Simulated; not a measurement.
## CH7AsBNSi, SMILES NC1([AsH2])B[SiH2]1: energies of removing a hydrogen

Computed with an electronic-structure code, Python API.

The script, `ch7asbnsi.py`:
```python
# -*- coding: utf-8 -*-
"""X-H bond energies of CH7AsBNSi without relaxation."""

import dft as az


def single_point(molecule, charge=0, unpaired=0):
    calc = (
        molecule.calculation()
        .basis(gaussian="def2-SVPD")
        .functional("pbe0")
    )
    if charge:
        calc = calc.charge(charge)
    if unpaired:
        calc = calc.spin("collinear", total=unpaired)
    return calc.run(threads=1).report["free_energy_ev"]

def without(molecule, index):
    rest = az.Crystal.molecule()
    for i, site in enumerate(molecule.cartesian_sites):
        if i != index:
            rest = rest.atom(site.symbol, site.position_ang)
    return rest


def main():
    geometry_ang = [
        ("N", (-1.4716, 0.4717, 0.5993)),
        ("C", (-0.1924, 0.0983, 0.1685)),
        ("As", (0.9386, -0.6194, 1.5851)),
        ("B", (-0.0947, -0.6565, -1.2076)),
        ("Si", (0.5986, 1.2162, -0.984)),
        ("H", (-1.9884, -0.2936, 1.024)),
        ("H", (-1.3803, 1.2342, 1.3454)),
        ("H", (2.0777, -1.1637, 0.5944)),
        ("H", (0.1924, -1.9574, 1.676)),
        ("H", (-0.411, -1.6137, -1.8407)),
        ("H", (-0.2573, 2.1121, -1.7581)),
        ("H", (2.0654, 1.1166, -1.1682)),
    ]
    system = az.Crystal.molecule()
    for symbol, xyz in geometry_ang:
        system = system.atom(symbol, xyz)

    whole = single_point(system, 0)
    hydrogen = single_point(az.Crystal.molecule().atom("H", (0, 0, 0)), 0, 1)
    print(f"E(molecule) = {whole:.5f} eV, E(H) = {hydrogen:.5f} eV")
    for index in [6, 8, 9]:
        radical = single_point(without(system, index), 0, 1)
        print(f"H{index}: homolysis {(radical + hydrogen - whole):.3f} eV")


if __name__ == "__main__":
    main()
```

Output of `python ch7asbnsi.py`:
```text
E(molecule) = -72006.10318 eV, E(H) = -13.61361 eV
H6: homolysis 4.169 eV
H8: homolysis 3.163 eV
H9: homolysis 4.410 eV
```

Total energies depend on the basis set; only differences at equal settings carry meaning. The geometry is a force-field or estimated start, not a minimum of this method, and the basis set is short of its limit. All parts are taken at fixed geometry, without zero-point energy. It ran for 110 s on 1 thread of Arm Neoverse V1, with other jobs on the host, peak memory 0.69 GiB.
